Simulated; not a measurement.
# An O vacancy in corundum Al2O3, 119 atoms, charge 0, part 3 of 4

PAW.

## Step 4: The band

in.yaml reads:

```yaml
crystal:
  lattice:
    - [9.547862, 0.000000, 0.000000]
    - [-4.773931, 8.268691, 0.000000]
    - [0.000000, 0.000000, 13.013576]
  atoms:
    - { symbol: Al, position: [0.333090, 0.166456, 0.185465] }
    - { symbol: Al, position: [0.333091, 0.666429, 0.185397] }
    - { symbol: Al, position: [0.833051, 0.166719, 0.185527] }
    - { symbol: Al, position: [0.832810, 0.666112, 0.185551] }
    # ... 10 atom lines left out here ...
    - { symbol: Al, position: [0.665801, 0.341925, 0.523191] }
    # ... 12 atom lines left out here ...
    - { symbol: Al, position: [0.508659, 0.499024, 0.643570] }
    # ... 7 atom lines left out here ...
    - { symbol: Al, position: [0.834508, 0.667421, 0.686020] }
    # ... 3 atom lines left out here ...
    - { symbol: Al, position: [0.834207, 0.667730, 0.480711] }
    # ... 34 atom lines left out here ...
    - { symbol: O, position: [0.666188, 0.679510, 0.417344] }
    # ... 19 atom lines left out here ...
    - { symbol: O, position: [0.984137, 0.665160, 0.583488] }
    # ... 3 atom lines left out here ...
    - { symbol: O, position: [0.831941, 0.817359, 0.583245] }
    # ... 2 atom lines left out here ...
    - { symbol: O, position: [0.819265, 0.487313, 0.416904] }
    # ... 12 atom lines left out here ...
    - { symbol: O, position: [0.654086, 0.652483, 0.749828] }
    # ... 4 atom lines left out here ...
  symmetry: { detect: false }
kpoints:
  mp_grid: { grid: [1, 1, 1], shift: [0.25, 0.25, 0.25] }
hamiltonian:
  xc: pbesol
scf:
  occupations: { method: fermi_dirac, width: 0.01 }
neb:
  images: 5
  f_tol: 0.06
  max_iterations: 90
  relax_end_points: true
  final_atoms:
    - { symbol: Al, position: [0.333090, 0.166456, 0.185465] }
    - { symbol: Al, position: [0.333091, 0.666429, 0.185397] }
    - { symbol: Al, position: [0.833051, 0.166719, 0.185527] }
    - { symbol: Al, position: [0.832810, 0.666112, 0.185551] }
    # ... 10 atom lines left out here ...
    - { symbol: Al, position: [0.665801, 0.341925, 0.523191] }
    # ... 12 atom lines left out here ...
    - { symbol: Al, position: [0.508659, 0.499024, 0.643570] }
    # ... 7 atom lines left out here ...
    - { symbol: Al, position: [0.834508, 0.667421, 0.686020] }
    # ... 3 atom lines left out here ...
    - { symbol: Al, position: [0.834207, 0.667730, 0.480711] }
    # ... 34 atom lines left out here ...
    - { symbol: O, position: [0.666188, 0.679510, 0.417344] }
    # ... 19 atom lines left out here ...
    - { symbol: O, position: [0.984137, 0.665160, 0.583488] }
    # ... 3 atom lines left out here ...
    - { symbol: O, position: [0.680410, 0.513740, 0.583330] }
    # ... 2 atom lines left out here ...
    - { symbol: O, position: [0.819265, 0.487313, 0.416904] }
    # ... 12 atom lines left out here ...
    - { symbol: O, position: [0.654086, 0.652483, 0.749828] }
    # ... 4 atom lines left out here ...
```

Launch:

```console
dft run in.yaml --threads 4 --pin off --max-ram 42750MiB --runs-dir r --events-out ev --progress --plain --backend cuda --devices 0, --max-vram 37GiB
```

Standard output:

```text
Pseudopotentials: kind: paw
Functional definition: PBEsol
  exchange = pbesol_x
  correlation = pbesol_c
parallel-image band execution: 3 concurrent image workers
NEB image 0
Crystal: 119 atoms, lattice volume = 1027.400 Å³
Basis set: ecut = 420 eV, 20023 PW (Γ), exchange–correlation on 128×128×180 points (8 copies of the dense FFT grid, shifted against one another)
Bands: 404, of which v1, the nominal top of the filled ones, is band 285 counted from 1 (284 counted from 0)
Symmetry: 1 space group operations
k-points: 1
Non-local potential: Al, projectors of the file, l = 0: 2, l = 1: 2, l = 2: 1
Non-local potential: O, projectors of the file, l = 0: 2, l = 1: 2, l = 2: 1
PAW form: soft (Blöchl's): semilocal exchange-correlation on the pseudo side does not see the compensation charge
PAW frozen core: Al, regenerated for the run's functional, and the local potential with it (the file was generated under x = pbe(κ = 0.804, μ = 0.2195149727645171), c = pbe(β = 0.06672455060314922))
PAW frozen core: O, regenerated for the run's functional, and the local potential with it (the file was generated under x = pbe(κ = 0.804, μ = 0.2195149727645171), c = pbe(β = 0.06672455060314922))
PAW one-centre angular grid: Al, 110 points (default); XC on 64 Gauss nodes
PAW one-centre angular grid: O, 110 points (default); XC on 64 Gauss nodes
Initial density: superposition of atomic densities (neutral atoms: chi_scale 0, normalization atom), corrected by the library's trained network
Initial wavefunctions: pseudopotential atomic-orbital guess
Functional: x = pbesol(κ = 0.804, μ = 0.12345679012345678), c = pbesol(β = 0.046)
SCF iter   1: F=—  HF=-65181.712422 eV  |F-HF|=—  |Δ(HF+E_count)|=         —  Δρ=1.62e-2  dr2=2.09e0  ethr=1.77e-3  ⟨swp⟩=7.0  Hψ=1940  notcnv=0  defer=41
preconditioner: auto → Resta (q_TF=auto, 2.473 Å⁻¹)  ε∞=3.6  [insulator: Δε(μ)=4.435 eV  Ē_g=17.141 eV  σ=0.010 eV  W_gap=1.00  n_scr=250 (ndim 8)  ℏωp=27.7 eV  f_vac=0.000  D(μ)=0.00/eV (n_scr^D=0)  ε∞_Penn≈3.6]
SCF iter   2: F=—  HF=-65181.075088 eV  |F-HF|=—  |Δ(HF+E_count)|=   6.37e-1  Δρ=2.27e-3  dr2=3.46e-2  ethr=3.67e-4  ⟨swp⟩=2.0  Hψ=667  notcnv=0  defer=115
SCF iter   3: F=—  HF=-65181.074250 eV  |F-HF|=—  |Δ(HF+E_count)|=   8.38e-4  Δρ=1.22e-3  dr2=1.19e-2  ethr=6.08e-6  ⟨swp⟩=2.0  Hψ=506  notcnv=0  defer=115
SCF iter   4: F=—  HF=-65181.074094 eV  |F-HF|=—  |Δ(HF+E_count)|=   1.56e-4  Δρ=1.82e-4  dr2=2.43e-4  ethr=2.09e-6  ⟨swp⟩=2.0  Hψ=433  notcnv=0  defer=115
SCF iter   5: F=—  HF=-65181.072784 eV  |F-HF|=—  |Δ(HF+E_count)|=   1.31e-3  Δρ=1.09e-4  dr2=8.71e-5  ethr=4.26e-8  ⟨swp⟩=2.0  Hψ=573  notcnv=0  defer=115
SCF iter   6: F=—  HF=-65181.076585 eV  |F-HF|=—  |Δ(HF+E_count)|=   3.80e-3  Δρ=1.90e-5  dr2=2.22e-6  ethr=1.53e-8  ⟨swp⟩=2.0  Hψ=615  notcnv=0  defer=115
SCF iter   7: F=—  HF=-65181.076586 eV  |F-HF|=—  |Δ(HF+E_count)|=   7.21e-7  Δρ=5.10e-6  dr2=2.28e-7  ethr=3.89e-10  ⟨swp⟩=2.0  Hψ=532  notcnv=0  defer=115
SCF iter   8: F=-65181.076586 eV  HF=-65181.076586 eV  |F-HF|=7.44e-8  |Δ(HF+E_count)|=   7.09e-8  Δρ=3.69e-6  dr2=9.85e-8  ethr=1.75e-11  ⟨swp⟩=4.0  Hψ=1144  notcnv=0
SCF 1 converged in 8 iterations: F = -65181.076586 eV  dr2 = 9.85e-8
NSCF: frozen V_eff on 1 k-points
NEB image 6
SCF iter   1: F=—  HF=-65181.411542 eV  |F-HF|=—  |Δ(HF+E_count)|=         —  Δρ=1.63e-2  dr2=2.19e0  ethr=1.77e-3  ⟨swp⟩=7.0  Hψ=1941  notcnv=0  defer=41
preconditioner: auto → Resta (q_TF=auto, 2.473 Å⁻¹)  ε∞=3.6  [insulator: Δε(μ)=4.175 eV  Ē_g=17.144 eV  σ=0.010 eV  W_gap=1.00  n_scr=250 (ndim 8)  ℏωp=27.7 eV  f_vac=0.000  D(μ)=0.00/eV (n_scr^D=0)  ε∞_Penn≈3.6]
SCF iter   2: F=—  HF=-65180.749574 eV  |F-HF|=—  |Δ(HF+E_count)|=   6.62e-1  Δρ=2.39e-3  dr2=5.37e-2  ethr=3.84e-4  ⟨swp⟩=3.0  Hψ=651  notcnv=0  defer=115
SCF iter   3: F=—  HF=-65180.744018 eV  |F-HF|=—  |Δ(HF+E_count)|=   5.56e-3  Δρ=1.30e-3  dr2=1.79e-2  ethr=9.43e-6  ⟨swp⟩=3.0  Hψ=532  notcnv=0  defer=115
SCF iter   4: F=—  HF=-65180.741361 eV  |F-HF|=—  |Δ(HF+E_count)|=   2.66e-3  Δρ=2.15e-4  dr2=3.44e-4  ethr=3.14e-6  ⟨swp⟩=3.0  Hψ=455  notcnv=0  defer=115
SCF iter   5: F=—  HF=-65180.740024 eV  |F-HF|=—  |Δ(HF+E_count)|=   1.34e-3  Δρ=1.45e-4  dr2=1.56e-4  ethr=6.03e-8  ⟨swp⟩=2.0  Hψ=750  notcnv=0  defer=115
SCF iter   6: F=—  HF=-65180.739982 eV  |F-HF|=—  |Δ(HF+E_count)|=   4.17e-5  Δρ=1.89e-5  dr2=2.40e-6  ethr=2.73e-8  ⟨swp⟩=2.0  Hψ=574  notcnv=0  defer=115
SCF iter   7: F=—  HF=-65180.743810 eV  |F-HF|=—  |Δ(HF+E_count)|=   3.83e-3  Δρ=6.97e-6  dr2=3.89e-7  ethr=4.21e-10  ⟨swp⟩=2.0  Hψ=574  notcnv=0  defer=115
SCF iter   8: F=—  HF=-65180.743810 eV  |F-HF|=—  |Δ(HF+E_count)|=   6.38e-8  Δρ=3.73e-6  dr2=1.02e-7  ethr=1.75e-11  ⟨swp⟩=4.0  Hψ=1192  notcnv=0
SCF iter   9: F=-65180.743810 eV  HF=-65180.743810 eV  |F-HF|=1.00e-9  |Δ(HF+E_count)|=   1.27e-8  Δρ=6.38e-7  dr2=3.76e-9  ethr=1.75e-11  ⟨swp⟩=4.0  Hψ=984  notcnv=0
SCF 2 converged in 9 iterations: F = -65180.743810 eV  dr2 = 3.76e-9
NSCF: frozen V_eff on 1 k-points
NEB end point (image 0): max|allowed force component| = 6.862e-3 eV/Å (the criterion of neb.relax_end_points is 1.200e-2)
NEB end point (image 6): max|allowed force component| = 2.065e0 eV/Å (the criterion of neb.relax_end_points is 1.200e-2)
NEB image 0, for its relaxation
Initial density: handed on by an earlier stage of this run
Initial wavefunctions: those handed on with the density
[... from here the SCF cycle lines were not kept, up to the last twenty ...]
preconditioner: auto → Resta (q_TF=auto, 2.473 Å⁻¹)  ε∞=3.6  [insulator: Δε(μ)=4.385 eV  Ē_g=17.244 eV  σ=0.010 eV  W_gap=1.00  n_scr=250 (ndim 8)  ℏωp=27.7 eV  f_vac=0.000  D(μ)=0.00/eV (n_scr^D=0)  ε∞_Penn≈3.6]
NEB image 0
NSCF: frozen V_eff on 1 k-points
NEB end point (image 0): relaxed in 3 SCF iterations, 0.000000 eV lower, largest move of an atom 0.000 Å; not tested for a saddle point
NEB image 6, for its relaxation
preconditioner: auto → Resta (q_TF=auto, 2.473 Å⁻¹)  ε∞=3.6  [insulator: Δε(μ)=4.004 eV  Ē_g=17.252 eV  σ=0.010 eV  W_gap=1.00  n_scr=250 (ndim 8)  ℏωp=27.7 eV  f_vac=0.000  D(μ)=0.00/eV (n_scr^D=0)  ε∞_Penn≈3.6]
NEB image 6, for its relaxation
preconditioner: auto → Resta (q_TF=auto, 2.473 Å⁻¹)  ε∞=3.6  [insulator: Δε(μ)=4.175 eV  Ē_g=17.248 eV  σ=0.010 eV  W_gap=1.00  n_scr=250 (ndim 8)  ℏωp=27.7 eV  f_vac=0.000  D(μ)=0.00/eV (n_scr^D=0)  ε∞_Penn≈3.6]
NEB image 6, for its relaxation
preconditioner: auto → Resta (q_TF=auto, 2.473 Å⁻¹)  ε∞=3.6  [insulator: Δε(μ)=4.338 eV  Ē_g=17.245 eV  σ=0.010 eV  W_gap=1.00  n_scr=250 (ndim 8)  ℏωp=27.7 eV  f_vac=0.000  D(μ)=0.00/eV (n_scr^D=0)  ε∞_Penn≈3.6]
NEB image 6, for its relaxation
preconditioner: auto → Resta (q_TF=auto, 2.473 Å⁻¹)  ε∞=3.6  [insulator: Δε(μ)=4.377 eV  Ē_g=17.243 eV  σ=0.010 eV  W_gap=1.00  n_scr=250 (ndim 8)  ℏωp=27.7 eV  f_vac=0.000  D(μ)=0.00/eV (n_scr^D=0)  ε∞_Penn≈3.6]
NEB image 6, for its relaxation
preconditioner: auto → Resta (q_TF=auto, 2.473 Å⁻¹)  ε∞=3.6  [insulator: Δε(μ)=4.368 eV  Ē_g=17.243 eV  σ=0.010 eV  W_gap=1.00  n_scr=250 (ndim 8)  ℏωp=27.7 eV  f_vac=0.000  D(μ)=0.00/eV (n_scr^D=0)  ε∞_Penn≈3.6]
NEB image 6, for its relaxation
preconditioner: auto → Resta (q_TF=auto, 2.473 Å⁻¹)  ε∞=3.6  [insulator: Δε(μ)=4.369 eV  Ē_g=17.243 eV  σ=0.010 eV  W_gap=1.00  n_scr=250 (ndim 8)  ℏωp=27.7 eV  f_vac=0.000  D(μ)=0.00/eV (n_scr^D=0)  ε∞_Penn≈3.6]
NEB image 6
preconditioner: auto → Resta (q_TF=auto, 2.473 Å⁻¹)  ε∞=3.6  [insulator: Δε(μ)=4.372 eV  Ē_g=17.243 eV  σ=0.010 eV  W_gap=1.00  n_scr=250 (ndim 8)  ℏωp=27.7 eV  f_vac=0.000  D(μ)=0.00/eV (n_scr^D=0)  ε∞_Penn≈3.6]
NSCF: frozen V_eff on 1 k-points
NEB end point (image 6): relaxed in 34 SCF iterations, 0.335095 eV lower, largest move of an atom 0.111 Å; not tested for a saddle point
NEB image 1
preconditioner: auto → Resta (q_TF=auto, 2.473 Å⁻¹)  ε∞=3.6  [insulator: Δε(μ)=3.851 eV  Ē_g=17.126 eV  σ=0.010 eV  W_gap=1.00  n_scr=250 (ndim 8)  ℏωp=27.7 eV  f_vac=0.000  D(μ)=0.00/eV (n_scr^D=0)  ε∞_Penn≈3.6]
NEB image 2
preconditioner: auto → Resta (q_TF=auto, 2.473 Å⁻¹)  ε∞=3.6  [insulator: Δε(μ)=2.022 eV  Ē_g=17.098 eV  σ=0.010 eV  W_gap=1.00  n_scr=250 (ndim 8)  ℏωp=27.7 eV  f_vac=0.000  D(μ)=0.00/eV (n_scr^D=0)  ε∞_Penn≈3.6]
NEB image 3
preconditioner: auto → Resta (q_TF=auto, 2.473 Å⁻¹)  ε∞=3.6  [insulator: Δε(μ)=1.154 eV  Ē_g=17.085 eV  σ=0.010 eV  W_gap=1.00  n_scr=250 (ndim 8)  ℏωp=27.7 eV  f_vac=0.000  D(μ)=0.00/eV (n_scr^D=0)  ε∞_Penn≈3.6]
NEB image 4
preconditioner: auto → Resta (q_TF=auto, 2.473 Å⁻¹)  ε∞=3.6  [insulator: Δε(μ)=2.028 eV  Ē_g=17.098 eV  σ=0.010 eV  W_gap=1.00  n_scr=250 (ndim 8)  ℏωp=27.7 eV  f_vac=0.000  D(μ)=0.00/eV (n_scr^D=0)  ε∞_Penn≈3.6]
NEB image 5
preconditioner: auto → Resta (q_TF=auto, 2.473 Å⁻¹)  ε∞=3.6  [insulator: Δε(μ)=3.859 eV  Ē_g=17.121 eV  σ=0.010 eV  W_gap=1.00  n_scr=250 (ndim 8)  ℏωp=27.7 eV  f_vac=0.000  D(μ)=0.00/eV (n_scr^D=0)  ε∞_Penn≈3.6]
NEB iter   1: max|band force component| = 1.037e1 eV/Å  barrier→ = 6.0895 eV  barrier← = 6.0918 eV  Δτ_max = 0.0617 Å  (68 SCF iters)
[... 10 lines left out ...]
NEB iter   2: max|band force component| = 6.336e0 eV/Å  barrier→ = 4.8068 eV  barrier← = 4.8091 eV  Δτ_max = 0.0949 Å  (36 SCF iters)
[... 9 lines left out ...]
NEB iter   3: max|band force component| = 2.341e0 eV/Å  barrier→ = 3.9751 eV  barrier← = 3.9775 eV  Δτ_max = 0.0524 Å  (36 SCF iters)
[... 10 lines left out ...]
NEB iter   4: max|band force component| = 7.847e-1 eV/Å  barrier→ = 3.8075 eV  barrier← = 3.8098 eV  Δτ_max = 0.0299 Å  (36 SCF iters)
[... 10 lines left out ...]
NEB iter   5: max|band force component| = 1.586e-1 eV/Å  barrier→ = 3.7735 eV  barrier← = 3.7759 eV  CI = image 3  Δτ_max = 0.0109 Å  (31 SCF iters)
[... 10 lines left out ...]
NEB iter   6: max|band force component| = 9.874e-2 eV/Å  barrier→ = 3.7677 eV  barrier← = 3.7700 eV  CI = image 3  Δτ_max = 0.0080 Å  (29 SCF iters)
[... 102 lines left out ...]
NEB iter   7: max|band force component| = 5.475e-2 eV/Å  barrier→ = 3.7663 eV  barrier← = 3.7686 eV  CI = image 3  Δτ_max = 0.0000 Å  (314 SCF iters)
SCF converged after 6 iterations
Free energy (F): -65177.310312 eV
Harris-Foulkes:  -65177.310312 eV  (|F-HF|=2.74e-8)
Internal energy: -65177.310312 eV  (E = F + TS)
E sigma→0 (E₀):  -65177.310312 eV
Fermi energy:    12.028405 eV
--- Per-component energies (eV) ---
  E_band       = 658.944751
  E_kinetic    = 13961.676109
  E_local      = -23883.288849  (includes V_loc(G=0)·N_el)
  E_nonlocal   = 3872.084476
  E_hartree    = 8842.366999
  E_xc         = -7195.870620
  E_vxc        = -8215.971058  (∫ρ·V_xc dr)
  E_paw        = -32688.598036  (= ΣΔE_a)
  E_vpaw       = -2760.468652  (= ΣTr[D̂ρ^β])
  E_aug_tail   = 0.179120  (compensation charges beyond the density's cutoff)
  E_ewald      = -28089.283624
  E_core_change = 3.424115  (= ΣΔE_core)
  E_smearing   = -0.000000  (= −TS)
  E_closure    = 0.000000  (closes the sum)
  Σ components = -65177.310312   (vs F -65177.310312, Δ=0.00e0)
--- Forces (eV/Å), atoms counted from 1 ---
  atom   1  Al    -0.00281589     0.00038252    -0.00003210
  atom   2  Al     0.00140534    -0.00261400     0.00075339
[... 11 atoms left out ...]
  atom  14  Al     0.01029750     0.00138174    -0.01007960
  atom  15  Al     0.00120657    -0.00796679    -0.00754376
[... 9 atoms left out ...]
  atom  25  Al     0.00110551     0.00855485     0.00759703
  atom  26  Al     0.01054146    -0.00169429     0.01020092
[... 1 atom left out ...]
  atom  28  Al     0.00960809     0.00259194    -0.00243198
[... 7 atoms left out ...]
  atom  36  Al    -0.01598823     0.00117755    -0.04352983
[... 3 atoms left out ...]
  atom  40  Al    -0.01592129    -0.00110874     0.04410015
[... 34 atoms left out ...]
  atom  75  O     -0.00600400     0.00491041    -0.00780229
[... 19 atoms left out ...]
  atom  95  O     -0.01025931    -0.00001965    -0.00016436
[... 3 atoms left out ...]
  atom  99  O      0.05474807    -0.00037883    -0.00008384
[... 2 atoms left out ...]
  atom 102  O     -0.00497937     0.00328008    -0.00060190
[... 12 atoms left out ...]
  atom 115  O     -0.00595140    -0.00471680     0.00799573
[... 4 atoms left out ...]
  max |Σ_I F_I| component: 2.14e-5 eV/Å
--- Band table (eV) ---
  k-point 0: bands = [... 273 lower levels ..., "7.1359", "7.1526", "7.1764", "7.1972", "7.2295", "7.2574", "7.2822", "7.3089", "7.3363", "7.3514", "7.4137", "11.5310", "12.5258", "14.6312", "14.9135", "15.0793", "15.2606", "15.5073", "15.5414", "15.6600", "15.9874", "16.1125", "16.3278", "16.5263", ... 107 higher levels ...]
--- NEB band (7 images, 7 band iterations, 550 SCF iterations, 37 more in tests of the images' electronic states and relaxations of end points) ---
  forward barrier  = 3.766274 eV
  backward barrier = 3.768593 eV
  lagrangian_above_aufbau_ev (what the smearing adds, to first order; not taken off the barriers): saddle image -0.000000 eV, end points -0.000000 and -0.000000 eV
  climbing image's point = a first-order saddle point (lowest curvatures found: -13.74 and 3.43 eV/Å²)
  energies are F+E_penalty+E_count in eV, relative to image 0
  image     s (Å)  Δ vs image 0  max|band force component| (eV/Å)
      0    0.0000      0.000000                                 —
      1    0.4660      0.803884                          1.661e-2
      2    0.9320      2.516586                          3.462e-2
  *   3    1.3979      3.766274                          5.475e-2
      4    1.8641      2.515685                          3.523e-2
      5    2.3302      0.801821                          1.619e-2
      6    2.7964     -0.002319                                 —
  saddle-point geometry (image 3):
  cell:  # Å, volume = 1027.4000 Å³
    - [9.547862, 0.0, 0.0]
    - [-4.773931, 8.268691, 0.0]
    - [0.0, 0.0, 13.013576]
  atoms:
    - { symbol: Al, position: [0.3329569238489561, 0.16584437474463706, 0.18534573253618333] }
    - { symbol: Al, position: [0.3329968045983281, 0.6661027503699605, 0.1850916293988909] }
[... 12 atoms left out ...]
    - { symbol: Al, position: [0.662347225396506, 0.3265935707207304, 0.5193354684170338] }
[... 12 atoms left out ...]
    - { symbol: Al, position: [0.5100157237952627, 0.5078066510823978, 0.6445309027824777] }
[... 7 atoms left out ...]
    - { symbol: Al, position: [0.8413245040760708, 0.671378400240387, 0.6954319338567725] }
[... 3 atoms left out ...]
    - { symbol: Al, position: [0.8362902311459542, 0.6611035924522615, 0.47132385563880896] }
[... 34 atoms left out ...]
    - { symbol: O, position: [0.6681133252066453, 0.6799853255486792, 0.40899901920438514] }
[... 19 atoms left out ...]
    - { symbol: O, position: [0.9856442561283807, 0.6666080293849813, 0.583416271160765] }
[... 3 atoms left out ...]
    - { symbol: O, position: [0.7303657420265874, 0.6664026713901317, 0.5833612679919299] }
[... 2 atoms left out ...]
    - { symbol: O, position: [0.8190117366780019, 0.48179248476721626, 0.41482441796155817] }
[... 12 atoms left out ...]
    - { symbol: O, position: [0.6544208162755599, 0.6526547849628599, 0.7577593431809426] }
[... 4 atoms left out; the next input holds them all, rounded ...]
```

It took 1.7 min on 1 × NVIDIA H100 80GB HBM3 with 4 threads of AMD EPYC 7R13, shared host; peak host memory 2.1 GiB.

Images of the final band:

```csv
image,path (Å),energy (eV),O99: x,y,z (Å)
0,0.00,0.000,4.041,6.758,7.590
1,0.47,0.804,3.929,6.372,7.604
2,0.93,2.517,3.826,5.938,7.592
3,1.40,3.766,3.792,5.510,7.592
4,1.86,2.516,3.826,5.082,7.592
5,2.33,0.802,3.929,4.648,7.579
6,2.80,-0.002,4.042,4.262,7.593
```

At the highest image the nearest atoms to O99 are Al36 at 1.79 Å, Al40 at 1.79 Å, Al16 at 2.04 Å, Al28 at 2.04 Å, O75 at 2.37 Å.

The barrier read from these images is 3.77 eV, at the single k point (¼, ¼, ¼) in a cell of 119 atoms.

(Continued in part 4 of 4.)
